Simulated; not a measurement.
# Nb2B3: one candidate of a structure search

Where does this trial cell of Nb2B3 go when cell and atoms are let free?

Computed with an electronic-structure code (DFT PBE, scalar-relativistic, plane waves, PAW, unless a step's input says otherwise).

## 1. The structure to begin with

It takes space group P4mm (No. 99, tetragonal). Conventional cell: a = 2.982 Å, b = 2.982 Å, c = 6.147 Å, α = 90.00°, β = 90.00°, γ = 90.00°. Nb (site symmetry 2mm) is surrounded by 4 Nb at 2.11 Å and 1 B at 2.27 Å. B (site symmetry 2mm) is surrounded by 6 B at 1.69 to 2.11 Å and 1 Nb at 2.27 Å. B (site symmetry 4mm) is surrounded by 4 B at 1.69 Å.

As a file:

```
Nb B
1.0
     2.98233    0.00000    0.00000
     0.00000    2.98233    0.00000
     0.00000    0.00000    6.14666
Nb B
2 3
Direct
  0.50000 0.00000 0.47383
  0.00000 0.50000 0.47383
  0.50000 0.00000 0.84352
  0.00000 0.50000 0.84352
  0.00000 0.00000 0.97234
```

The cell is invented: random cell by space group and Wyckoff sites (P4mm, No. 99). Its size is a rough estimate.

## 2. A first look at the guess

input.yaml

```yaml
crystal:
  lattice:
    - [2.98232967, 0.0, 0.0]
    - [0.0, 2.98232967, 0.0]
    - [0.0, 0.0, 6.14665651]
  atoms:
    - { symbol: Nb, position: [0.5, 0.0, 0.47383049] }
    - { symbol: Nb, position: [0.0, 0.5, 0.47383049] }
    - { symbol: B, position: [0.5, 0.0, 0.84351609] }
    - { symbol: B, position: [0.0, 0.5, 0.84351609] }
    - { symbol: B, position: [0.0, 0.0, 0.97234219] }
basis:
  ecutwfc: 420
kpoints:
  mp_grid: { grid: [6, 6, 4] }
hamiltonian:
  xc: pbe
scf:
  occupations: { method: gaussian, width: 0.1 }
  lower_state_search: "off"
output:
  forces: true
  stress: true
  eigenvalues: true
```

Started as:

```sh
$ dft run input.yaml --threads 1 --pin off --max-ram 2560MiB --backend cpu --events-out ev --progress --plain --runs-dir out
```

The log of the run, cut to the lines that bear on the results:

```text
Warning: RAYON_NUM_THREADS=1 ignored (pool sized by the plan → 1); use --threads N
[...]
Pseudopotentials: kind: paw
Pseudopotential: Nb, paw, valence charge 13, recommended cutoff 420 eV (normal), Nb.paw
Pseudopotential: B, paw, valence charge 3, recommended cutoff 420 eV (normal), B.paw
Functional definition: PBE
[...]
Crystal: 5 atoms, lattice volume = 54.670 Å³
Basis set: ecut = 420 eV, 1041 PW (Γ), exchange–correlation on 40×40×90 points (8 copies of the dense FFT grid, shifted against one another)
Bands: 23, of which v1, the nominal top of the filled ones, is band 18 counted from 1 (17 counted from 0)
Symmetry: 8 space group operations
Space group: P4mm (ITA 99), of the structure as read, at distance tolerance 3.8e-5 Å
k-points: 30 of 144 (time reversal used)
[...]
SCF iter   1: F=—  HF=-9559.919153 eV  |F-HF|=—  |Δ(HF+E_count)|=         —  Δρ=2.70e-2  dr2=2.08e0  ethr=1.77e-3  ⟨swp⟩=6.5  Hψ=3491  notcnv=0
[...]
SCF iter   9: F=-9559.558255 eV  HF=-9559.558255 eV  |F-HF|=1.99e-9  |Δ(HF+E_count)|=   4.91e-8  Δρ=2.88e-6  dr2=1.07e-8  ethr=2.86e-10  ⟨swp⟩=4.2  Hψ=2229  notcnv=0
[...]
SCF converged after 9 iterations
Free energy (F): -9559.558255 eV
[...]
E sigma→0 (E₀):  -9559.552164 eV
Entropy (-TS):   -0.012182 eV (-2.436 meV/atom)
Fermi energy:    15.224296 eV
[...]
--- Forces (eV/Å), atoms counted from 1 ---
  atom   1  Nb     0.00000000     0.00000000    -1.62359805
  atom   2  Nb     0.00000000     0.00000000    -1.62359805
  atom   3  B     -0.00000000     0.00000000     1.34392412
  atom   4  B      0.00000000     0.00000000     1.34392412
  atom   5  B      0.00000000     0.00000000     0.55937427
[...]
--- Stress (GPa, compression-positive) ---
      116.670993       0.000000      -0.000000
        0.000000     116.670993       0.000000
       -0.000000       0.000000       9.385008
  P = ⅓ Tr σ = 80.9090 GPa (809.090 kbar)
--- Band table (eV; the first three rows and the last of 30) ---
  k-point 0: bands = ["-40.8461", "-36.8846", "-18.6507", "-18.6507", "-16.1578", "-13.3607", "-11.7037", "-11.7037", "1.6973", "6.0087", "9.1958", "9.2503", "11.3404", "11.3404", "11.9384", "12.5477", "13.6282", "13.6282", "17.3552", "19.5065", "20.0331", "21.9657", "22.4760"]
[...]
```

Wall time 3.5 s (1 thread of AMD EPYC 7R43 (Zen 3), shared host); peak memory 0.39 GiB.

Read-out: pressure 80.9 GPa, largest force 1.62 eV/Å, gap on this mesh none (metal). A cheap, loose relaxation comes first.

## 3. Rough relaxation on the coarse mesh

input.yaml: that of step 2 with these lines changed.

```diff
@@ -24 +24,6 @@
   eigenvalues: true
+relax:
+  adjacent_minimum: "off"
+  f_tol: 0.04
+  max_steps: 70
+  cell: { stress_tol: 0.4 }
```

Started as:

```sh
$ dft run input.yaml --threads 1 --pin off --max-ram 2560MiB --backend cpu --events-out ev --progress --plain --runs-dir out
```

The log of the run:

```text
Warning: RAYON_NUM_THREADS=1 ignored (pool sized by the plan → 1); use --threads N
Engine: dft, x86_64-unknown-linux-gnu
[... 4 set-up lines as earlier in the session ...]
  parameter kappa = 0.804
  parameter beta = 0.06672455060314922
  exchange = pbe_x(kappa = kappa, mu = beta*pi^2/3)
  correlation = pbe_c(beta = beta)
Crystal: 5 atoms, lattice volume = 54.670 Å³
Basis set: ecut = 420 eV, 1041 PW (Γ), exchange–correlation on 40×40×90 points (8 copies of the dense FFT grid, shifted against one another)
Bands: 23, of which v1, the nominal top of the filled ones, is band 18 counted from 1 (17 counted from 0)
[... 2 set-up lines as earlier in the session ...]
k-points: 30 of 144 (time reversal used)
Non-local potential: Nb, projectors of the file, l = 0: 3, l = 1: 2, l = 2: 2, l = 3: 1
Non-local potential: B, projectors of the file, l = 0: 2, l = 1: 2, l = 2: 1
PAW form: soft (Blöchl's): semilocal exchange-correlation on the pseudo side does not see the compensation charge
PAW one-centre angular grid: Nb, 590 points (default); XC on 64 Gauss nodes
PAW one-centre angular grid: B, 110 points (default); XC on 64 Gauss nodes
Initial density: superposition of atomic densities (neutral atoms: chi_scale 0, normalization atom), corrected by the library's trained network
Initial wavefunctions: pseudopotential atomic-orbital guess
Functional: x = pbe(κ = 0.804, μ = 0.2195149727645171), c = pbe(β = 0.06672455060314922)
SCF iter   1: F=—  HF=-9559.919153 eV  |F-HF|=—  |Δ(HF+E_count)|=         —  Δρ=2.70e-2  dr2=2.08e0  ethr=1.77e-3  ⟨swp⟩=6.5  Hψ=3491  notcnv=0
preconditioner: auto → Kerker (q_TF=auto, 2.533 Å⁻¹)  [metal: Δε(μ)=0.013 eV  Ē_g=7.366 eV  σ=0.100 eV  W_gap=0.07  n_scr=16 (ndim 8)  ℏωp=21.9 eV  f_vac=0.004  D(μ)=1.75/eV (n_scr^D=16)]
SCF iter   2: F=—  HF=-9559.680906 eV  |F-HF|=—  |Δ(HF+E_count)|=   2.38e-1  Δρ=1.49e-2  dr2=7.07e-1  ethr=1.77e-3  ⟨swp⟩=2.1  Hψ=1026  notcnv=0  defer=20
SCF iter   3: F=—  HF=-9559.562238 eV  |F-HF|=—  |Δ(HF+E_count)|=   1.19e-1  Δρ=4.37e-3  dr2=1.57e-2  ethr=1.77e-3  ⟨swp⟩=2.1  Hψ=902  notcnv=0  defer=20
SCF iter   4: F=—  HF=-9559.558853 eV  |F-HF|=—  |Δ(HF+E_count)|=   3.39e-3  Δρ=1.41e-3  dr2=5.75e-3  ethr=4.47e-5  ⟨swp⟩=2.4  Hψ=1279  notcnv=0  defer=28
SCF iter   5: F=—  HF=-9559.558227 eV  |F-HF|=—  |Δ(HF+E_count)|=   6.25e-4  Δρ=6.62e-4  dr2=5.40e-4  ethr=1.64e-5  ⟨swp⟩=2.0  Hψ=799  notcnv=0  defer=28
SCF iter   6: F=—  HF=-9559.558199 eV  |F-HF|=—  |Δ(HF+E_count)|=   2.80e-5  Δρ=1.39e-4  dr2=1.46e-5  ethr=1.54e-6  ⟨swp⟩=2.2  Hψ=836  notcnv=0  defer=28
SCF iter   7: F=—  HF=-9559.558254 eV  |F-HF|=—  |Δ(HF+E_count)|=   5.46e-5  Δρ=4.05e-5  dr2=1.78e-6  ethr=4.16e-8  ⟨swp⟩=2.0  Hψ=930  notcnv=0  defer=28
SCF iter   8: F=—  HF=-9559.558255 eV  |F-HF|=—  |Δ(HF+E_count)|=   8.23e-7  Δρ=1.06e-5  dr2=1.04e-7  ethr=2.86e-10  ⟨swp⟩=9.4  Hψ=3460  notcnv=0
SCF iter   9: F=-9559.558255 eV  HF=-9559.558255 eV  |F-HF|=1.98e-9  |Δ(HF+E_count)|=   4.91e-8  Δρ=2.88e-6  dr2=1.06e-8  ethr=2.86e-10  ⟨swp⟩=4.2  Hψ=2229  notcnv=0
SCF 1 converged in 9 iterations: F = -9559.558255 eV  dr2 = 1.06e-8
relax step   1: F+E_penalty+E_count = -9559.55825489 eV  Δ(F+E_penalty+E_count) = +0.000e0 eV  max|allowed force component| = 1.624e0 eV/Å  Δτ_max = 0.0000 Å  P = +80.909 GPa  Ω = 54.670 Å³  (9 SCF iters, dr2 threshold 1.00e-7 eV, accepted)
Crystal: 5 atoms, lattice volume = 60.182 Å³
Basis set: ecut = 420 eV, 1197 PW (Γ), exchange–correlation on 40×40×90 points (8 copies of the dense FFT grid, shifted against one another)
Initial density: handed on by an earlier stage of this run
Initial wavefunctions: those handed on with the density
iter 1 solved again at ethr=1.69e-3 eV; its pass at ethr=3.10e-3 eV (dr2=5.91e-1 eV) is discarded
SCF iter   1: F=—  HF=-9562.866675 eV  |F-HF|=—  |Δ(HF+E_count)|=         —  Δρ=1.84e-2  dr2=5.92e-1  ethr=1.69e-3  ⟨swp⟩=1.0  Hψ=4468  notcnv=0
preconditioner: auto → Kerker (q_TF=auto, 2.493 Å⁻¹)  [metal: Δε(μ)=0.029 eV  Ē_g=6.839 eV  σ=0.100 eV  W_gap=0.16  n_scr=16 (ndim 8)  ℏωp=20.9 eV  f_vac=0.003  D(μ)=2.65/eV (n_scr^D=16)]
SCF iter   2: F=—  HF=-9562.788690 eV  |F-HF|=—  |Δ(HF+E_count)|=   7.80e-2  Δρ=9.95e-3  dr2=1.81e-1  ethr=1.69e-3  ⟨swp⟩=2.0  Hψ=754  notcnv=0
SCF iter   3: F=—  HF=-9562.747731 eV  |F-HF|=—  |Δ(HF+E_count)|=   4.10e-2  Δρ=2.35e-3  dr2=1.54e-2  ethr=5.17e-4  ⟨swp⟩=2.2  Hψ=1006  notcnv=0  defer=10
SCF iter   4: F=—  HF=-9562.744898 eV  |F-HF|=—  |Δ(HF+E_count)|=   2.83e-3  Δρ=1.03e-3  dr2=1.19e-3  ethr=4.41e-5  ⟨swp⟩=1.7  Hψ=930  notcnv=0  defer=11
SCF iter   5: F=—  HF=-9562.745056 eV  |F-HF|=—  |Δ(HF+E_count)|=   1.58e-4  Δρ=2.55e-4  dr2=8.08e-5  ethr=3.41e-6  ⟨swp⟩=2.0  Hψ=871  notcnv=0  defer=11
SCF iter   6: F=—  HF=-9562.745125 eV  |F-HF|=—  |Δ(HF+E_count)|=   6.91e-5  Δρ=7.47e-5  dr2=5.17e-6  ethr=2.31e-7  ⟨swp⟩=2.0  Hψ=895  notcnv=0  defer=11
SCF iter   7: F=-9562.745128 eV  HF=-9562.745128 eV  |F-HF|=4.25e-8  |Δ(HF+E_count)|=   3.19e-6  Δρ=1.85e-5  dr2=2.71e-7  ethr=1.43e-9  ⟨swp⟩=7.2  Hψ=3494  notcnv=0
SCF 2 converged in 7 iterations: F = -9562.745128 eV  dr2 = 2.71e-7
relax step   2: F+E_penalty+E_count = -9562.74512846 eV  Δ(F+E_penalty+E_count) = -3.187e0 eV  max|allowed force component| = 9.326e-1 eV/Å  Δτ_max = 0.0384 Å  P = +42.957 GPa  Ω = 60.182 Å³  energy of the carried Pulay correction = -5.471e-3 eV  (7 SCF iters, dr2 threshold 5.00e-7 eV, accepted)
Crystal: 5 atoms, lattice volume = 64.672 Å³
Basis set: ecut = 420 eV, 1277 PW (Γ), exchange–correlation on 40×40×90 points (8 copies of the dense FFT grid, shifted against one another)
iter 1 solved again at ethr=1.51e-3 eV; its pass at ethr=3.10e-3 eV (dr2=5.29e-1 eV) is discarded
SCF iter   1: F=—  HF=-9564.559739 eV  |F-HF|=—  |Δ(HF+E_count)|=         —  Δρ=1.62e-2  dr2=5.27e-1  ethr=1.51e-3  ⟨swp⟩=1.0  Hψ=4548  notcnv=0
preconditioner: auto → Kerker (q_TF=auto, 2.463 Å⁻¹)  [metal: Δε(μ)=0.004 eV  Ē_g=6.327 eV  σ=0.100 eV  W_gap=0.02  n_scr=16 (ndim 8)  ℏωp=20.1 eV  f_vac=0.000  D(μ)=2.09/eV (n_scr^D=16)]
SCF iter   2: F=—  HF=-9564.483328 eV  |F-HF|=—  |Δ(HF+E_count)|=   7.64e-2  Δρ=8.90e-3  dr2=1.69e-1  ethr=1.51e-3  ⟨swp⟩=2.0  Hψ=755  notcnv=0
SCF iter   3: F=—  HF=-9564.441019 eV  |F-HF|=—  |Δ(HF+E_count)|=   4.23e-2  Δρ=2.22e-3  dr2=1.09e-2  ethr=4.83e-4  ⟨swp⟩=2.0  Hψ=1005  notcnv=0  defer=15
SCF iter   4: F=—  HF=-9564.438533 eV  |F-HF|=—  |Δ(HF+E_count)|=   2.49e-3  Δρ=7.50e-4  dr2=6.89e-4  ethr=3.12e-5  ⟨swp⟩=2.4  Hψ=1005  notcnv=0  defer=15
SCF iter   5: F=—  HF=-9564.438609 eV  |F-HF|=—  |Δ(HF+E_count)|=   7.54e-5  Δρ=2.08e-4  dr2=5.66e-5  ethr=1.97e-6  ⟨swp⟩=2.1  Hψ=898  notcnv=0  defer=15
SCF iter   6: F=—  HF=-9564.438523 eV  |F-HF|=—  |Δ(HF+E_count)|=   8.53e-5  Δρ=6.27e-5  dr2=4.20e-6  ethr=1.62e-7  ⟨swp⟩=2.0  Hψ=914  notcnv=0  defer=15
SCF iter   7: F=-9564.438525 eV  HF=-9564.438525 eV  |F-HF|=5.89e-8  |Δ(HF+E_count)|=   1.73e-6  Δρ=1.60e-5  dr2=2.32e-7  ethr=1.43e-9  ⟨swp⟩=9.2  Hψ=3270  notcnv=0
SCF 3 converged in 7 iterations: F = -9564.438525 eV  dr2 = 2.32e-7
relax step   3: F+E_penalty+E_count = -9564.43852514 eV  Δ(F+E_penalty+E_count) = -1.693e0 eV  max|allowed force component| = 5.566e-1 eV/Å  Δτ_max = 0.0465 Å  P = +15.451 GPa  Ω = 64.672 Å³  energy of the carried Pulay correction = -9.555e-3 eV  (7 SCF iters, dr2 threshold 5.00e-7 eV, accepted)
[... from here on, the SCF cycles and remarks between the steps are left out ...]
relax step   4: F+E_penalty+E_count = -9565.14442793 eV  Δ(F+E_penalty+E_count) = -7.059e-1 eV  max|allowed force component| = 8.135e-1 eV/Å  Δτ_max = 0.0860 Å  P = +5.756 GPa  Ω = 64.731 Å³  energy of the carried Pulay correction = -9.606e-3 eV  (7 SCF iters, dr2 threshold 5.00e-7 eV, accepted)
relax step   5: F+E_penalty+E_count = -9565.73295337 eV  Δ(F+E_penalty+E_count) = -5.885e-1 eV  max|allowed force component| = 8.282e-1 eV/Å  Δτ_max = 0.0954 Å  P = +2.819 GPa  Ω = 63.445 Å³  energy of the carried Pulay correction = -8.469e-3 eV  (7 SCF iters, dr2 threshold 5.00e-7 eV, accepted)
relax step   6: F+E_penalty+E_count = -9566.47126555 eV  Δ(F+E_penalty+E_count) = -7.383e-1 eV  max|allowed force component| = 6.840e-1 eV/Å  Δτ_max = 0.1164 Å  P = +3.650 GPa  Ω = 61.576 Å³  energy of the carried Pulay correction = -6.772e-3 eV  (6 SCF iters, dr2 threshold 5.00e-7 eV, accepted)
relax step   7: F+E_penalty+E_count = -9566.97089491 eV  Δ(F+E_penalty+E_count) = -4.996e-1 eV  max|allowed force component| = 5.027e-1 eV/Å  Δτ_max = 0.0634 Å  P = +8.096 GPa  Ω = 59.623 Å³  energy of the carried Pulay correction = -4.939e-3 eV  (6 SCF iters, dr2 threshold 5.00e-7 eV, accepted)
relax step   8: F+E_penalty+E_count = -9567.22006712 eV  Δ(F+E_penalty+E_count) = -2.492e-1 eV  max|allowed force component| = 3.575e-1 eV/Å  Δτ_max = 0.0591 Å  P = -0.742 GPa  Ω = 62.745 Å³  energy of the carried Pulay correction = -7.840e-3 eV  (6 SCF iters, dr2 threshold 5.00e-7 eV, accepted)
relax step   9: F+E_penalty+E_count = -9567.22705003 eV  Δ(F+E_penalty+E_count) = -6.983e-3 eV  max|allowed force component| = 2.359e-1 eV/Å  Δτ_max = 0.0249 Å  P = -0.038 GPa  Ω = 62.377 Å³  energy of the carried Pulay correction = -7.506e-3 eV  (6 SCF iters, dr2 threshold 5.00e-7 eV, accepted)
relax step  10: F+E_penalty+E_count = -9567.23468374 eV  Δ(F+E_penalty+E_count) = -7.634e-3 eV  max|allowed force component| = 8.528e-3 eV/Å  Δτ_max = 0.0516 Å  P = -0.205 GPa  Ω = 62.269 Å³  energy of the carried Pulay correction = -7.407e-3 eV  (6 SCF iters, dr2 threshold 5.00e-7 eV, accepted)
relax step  11: F+E_penalty+E_count = -9567.36353895 eV  Δ(F+E_penalty+E_count) = -1.289e-1 eV  max|allowed force component| = 3.922e-2 eV/Å  Δτ_max = 0.0000 Å  P = +1.703 GPa  Ω = 62.269 Å³  stress off target by 2.73e0 GPa  SCF on the basis re-selected at this cell (its energy is not comparable with the rows above)  (6 SCF iters)
relax step  12: F+E_penalty+E_count = -9567.37350108 eV  Δ(F+E_penalty+E_count) = -9.962e-3 eV  max|allowed force component| = 2.655e-2 eV/Å  Δτ_max = 0.0096 Å  P = -0.019 GPa  Ω = 63.052 Å³  energy of the carried Pulay correction = -4.905e-4 eV  (6 SCF iters, dr2 threshold 5.00e-7 eV, accepted)
iter 1 solved again at ethr=1.06e-8 eV; its pass at ethr=3.10e-3 eV (dr2=3.72e-6 eV) is discarded
SCF iter   1: F=—  HF=-9567.374035 eV  |F-HF|=—  |Δ(HF+E_count)|=         —  Δρ=4.14e-5  dr2=1.11e-7  ethr=1.06e-8  ⟨swp⟩=3.7  Hψ=5198  notcnv=0
preconditioner: auto → Kerker (q_TF=auto, 2.473 Å⁻¹)  [metal: Δε(μ)=0.017 eV  Ē_g=5.849 eV  σ=0.100 eV  W_gap=0.10  n_scr=18 (ndim 8)  ℏωp=20.4 eV  f_vac=0.000  D(μ)=4.54/eV (n_scr^D=40)]
SCF iter   2: F=—  HF=-9567.374035 eV  |F-HF|=—  |Δ(HF+E_count)|=   2.32e-7  Δρ=2.17e-5  dr2=2.92e-8  ethr=3.18e-10  ⟨swp⟩=2.3  Hψ=1073  notcnv=0
iter 3 did not close the SCF: its close was put off for the readings that it lacked (scf_convergence_deferred on its scf_iter line)
SCF iter   3: F=-9567.374036 eV  HF=-9567.374036 eV  |F-HF|=8.42e-10  |Δ(HF+E_count)|=   5.11e-7  Δρ=1.55e-6  dr2=8.74e-10  ethr=8.33e-11  ⟨swp⟩=2.3  Hψ=1093  notcnv=0
iter 4 did not close the SCF: its close was put off for the readings that it lacked (scf_convergence_deferred on its scf_iter line)
SCF iter   4: F=-9567.374036 eV  HF=-9567.374036 eV  |F-HF|=4.91e-11  |Δ(HF+E_count)|=  9.70e-10  Δρ=4.00e-7  dr2=1.21e-10  ethr=2.50e-12  ⟨swp⟩=2.0  Hψ=898  notcnv=0
iter 5 did not close the SCF: its close was put off for the readings that it lacked (scf_convergence_deferred on its scf_iter line)
SCF iter   5: F=-9567.374036 eV  HF=-9567.374036 eV  |F-HF|=5.46e-12  |Δ(HF+E_count)|=  6.00e-11  Δρ=1.16e-7  dr2=1.28e-11  ethr=1.00e-12  ⟨swp⟩=1.3  Hψ=705  notcnv=0
SCF iter   6: F=-9567.374036 eV  HF=-9567.374036 eV  |F-HF|=1.82e-12  |Δ(HF+E_count)|=  5.46e-12  Δρ=2.06e-8  dr2=5.67e-13  ethr=1.00e-12  ⟨swp⟩=1.2  Hψ=1513  notcnv=0
SCF 13 converged in 6 iterations: F = -9567.374036 eV  dr2 = 5.67e-13
relax step  13: F+E_penalty+E_count = -9567.37403592 eV  Δ(F+E_penalty+E_count) = -5.348e-4 eV  max|allowed force component| = 2.664e-2 eV/Å  Δτ_max = 0.0000 Å  P = -0.023 GPa  Ω = 63.052 Å³  stress off target by 3.18e-1 GPa  SCF on the basis re-selected at this cell (its energy is not comparable with the rows above)  (6 SCF iters)
basis re-selected at this cell: Δ(F+E_penalty+E_count) = -5.348e-4 eV, ΔP = -0.004 GPa vs the last step (what re-selecting the basis moved, of the pressure what is left beyond the Pulay correction that the steps carried, after the strain that the cell walked since its last selection, with what the two solves' SCF thresholds leave and, on support functions, any second-order correction that the steps lacked; it is no measure of the basis error at this ecutwfc). This SCF's stress stands 3.18e-1 GPa from its target on what of the cell is left free (relax.cell.stress_tol is 4.00e-1 GPa) and its largest allowed force component is 2.66e-2 eV/Å (relax.f_tol is 4.00e-2 eV/Å): within both
SCF converged after 6 iterations
Free energy (F): -9567.374036 eV
Harris-Foulkes:  -9567.374036 eV  (|F-HF|=1.82e-12)
Internal energy: -9567.351321 eV  (E = F + TS)
E sigma→0 (E₀):  -9567.362678 eV
Entropy (-TS):   -0.022715 eV (-4.543 meV/atom)
Fermi energy:    13.556284 eV
--- Per-component energies (eV) ---
  E_band       = -187.790867
  E_kinetic    = 926.294659
  E_local      = -2039.620203  (includes V_loc(G=0)·N_el)
  E_nonlocal   = 279.686200
  E_hartree    = 703.343868
  E_xc         = -444.208060
  E_vxc        = -536.236509  (∫ρ·V_xc dr)
  E_paw        = -6383.328242  (= ΣΔE_a)
  E_vpaw       = -224.602772  (= ΣTr[D̂ρ^β])
  E_aug_tail   = 0.000005  (compensation charges beyond the density's cutoff)
  E_ewald      = -2609.519547
  E_smearing   = -0.022715  (= −TS)
  E_closure    = 0.000000  (closes the sum)
  Σ components = -9567.374036   (vs F -9567.374036, Δ=0.00e0)
--- Forces (eV/Å), atoms counted from 1 ---
  atom   1  Nb    -0.00000000    -0.00000000    -0.02641907
  atom   2  Nb     0.00000000     0.00000000    -0.02641907
  atom   3  B      0.00000000     0.00000000     0.02664036
  atom   4  B     -0.00000000     0.00000000     0.02664036
  atom   5  B      0.00000000    -0.00000000    -0.00044266
  max |Σ_I F_I| component: 6.72e-8 eV/Å
--- Stress (GPa, compression-positive) ---
        0.124552      -0.000000       0.000000
       -0.000000       0.124552       0.000000
        0.000000       0.000000      -0.317681
  P = ⅓ Tr σ = -0.0229 GPa (-0.229 kbar)
--- Band table (eV; the first three rows and the last of 30) ---
  k-point 0: bands = ["-41.2101", "-40.6358", "-17.9569", "-17.9569", "-17.3484", "-16.8256", "-16.2583", "-16.2583", "1.7330", "8.0859", "9.2660", "9.2660", "9.5945", "9.8932", "10.4149", "10.5128", "12.3953", "12.3953", "14.7019", "16.2020", "16.8001", "16.8001", "17.5072"]
  k-point 1: bands = ["-41.2101", "-40.6358", "-17.9563", "-17.9563", "-17.3530", "-16.8255", "-16.2581", "-16.2581", "2.0845", "7.6231", "8.7724", "8.7724", "9.1971", "10.1394", "10.4110", "10.4253", "13.5093", "13.5093", "14.3965", "15.4818", "16.1017", "16.1017", "16.8830"]
  k-point 2: bands = ["-41.2100", "-40.6359", "-17.9557", "-17.9557", "-17.3576", "-16.8254", "-16.2579", "-16.2579", "2.5342", "6.8334", "8.4220", "8.4220", "9.0190", "10.0503", "10.4357", "11.5899", "12.4204", "14.5713", "14.5713", "15.2760", "16.0503", "16.0503", "17.4764"]
  k-point 29: bands = ["-40.9172", "-40.9172", "-18.3191", "-18.2138", "-17.0758", "-17.0758", "-16.0996", "-16.0309", "4.3386", "6.6181", "6.6181", "8.4159", "10.4788", "10.4788", "11.1209", "11.4817", "11.4817", "13.6583", "14.9325", "15.5459", "15.5459", "15.9604", "16.5939"]
--- Relaxed structure (11 steps of the walk, 11 accepted, 2 SCFs on fresh bases) ---
  F+E_penalty+E_count = -9567.37403592 eV   max|allowed force component| = 2.664e-2 eV/Å   (the final SCF, on the basis selected at the relaxed cell)
  cell:  # Å, volume = 63.0518 Å³
    - [3.685268042483765, -3.632095805644597e-33, 9.609920152434662e-33]
    - [-3.632095805644597e-33, 3.685268042483765, 0.0]
    - [1.98062872993993e-32, 0.0, 4.64257908597091]
  atoms:
    - { symbol: Nb, position: [0.49999999999999994, 8.552847072295026e-50, 0.39825321573436084] }
    - { symbol: Nb, position: [9.848150574146732e-34, 0.49999999999999994, 0.39825321573436084] }
    - { symbol: B, position: [0.49999999999999994, 8.552847072295026e-50, 0.8944921805060456] }
    - { symbol: B, position: [-1.937341096553461e-34, 0.49999999999999994, 0.8944921805060456] }
    - { symbol: B, position: [-1.146260148794129e-33, 0.0, 1.0215445575191875] }
```

Wall time 53 s (1 thread of AMD EPYC 7R43 (Zen 3), shared host); peak memory 0.41 GiB.

Relaxation path:

| step | E - E(step 1) (eV/cell) | largest force component (eV/Å) | pressure (GPa) | volume (Å³) |
| --- | --- | --- | --- | --- |
| 1 | 0.0000 | 1.6236 | 80.91 | 54.67 |
| 2 | -3.1869 | 0.9326 | 42.96 | 60.18 |
| 3 | -4.8803 | 0.5566 | 15.45 | 64.67 |
| 4 | -5.5862 | 0.8135 | 5.76 | 64.73 |
| 5 | -6.1747 | 0.8282 | 2.82 | 63.45 |
| 6 | -6.9130 | 0.6840 | 3.65 | 61.58 |
| 7 | -7.4126 | 0.5027 | 8.10 | 59.62 |
| 8 | -7.6618 | 0.3575 | -0.74 | 62.75 |
| 9 | -7.6688 | 0.2359 | -0.04 | 62.38 |
| 10 | -7.6764 | 0.0085 | -0.20 | 62.27 |
| 11 | -7.8053 | 0.0392 | 1.70 | 62.27 |
| 12 | -7.8152 | 0.0265 | -0.02 | 63.05 |
| 13 | -7.8158 | 0.0266 | -0.02 | 63.05 |

Step 1 is the start. Steps 11, 13 each repeat the geometry before them on a plane-wave basis chosen anew, so the energy can jump there without any move.

|  | before | after | change |
| --- | --- | --- | --- |
| a (Å) | 2.982 | 3.685 | +23.6 % |
| b (Å) | 2.982 | 3.685 | +23.6 % |
| c (Å) | 6.147 | 4.643 | -24.5 % |
| volume (Å³/atom) | 10.93 | 12.61 | +15.3 % |
| shortest distance (Å) | 1.688 | 1.935 | +14.6 % |
| space group (0.01 Å) | P4mm | P4mm | same |

Forces and stress were held to the start's 8 operations: a distortion of lower symmetry was not tested.

(Part 1 of 2 ends here.)
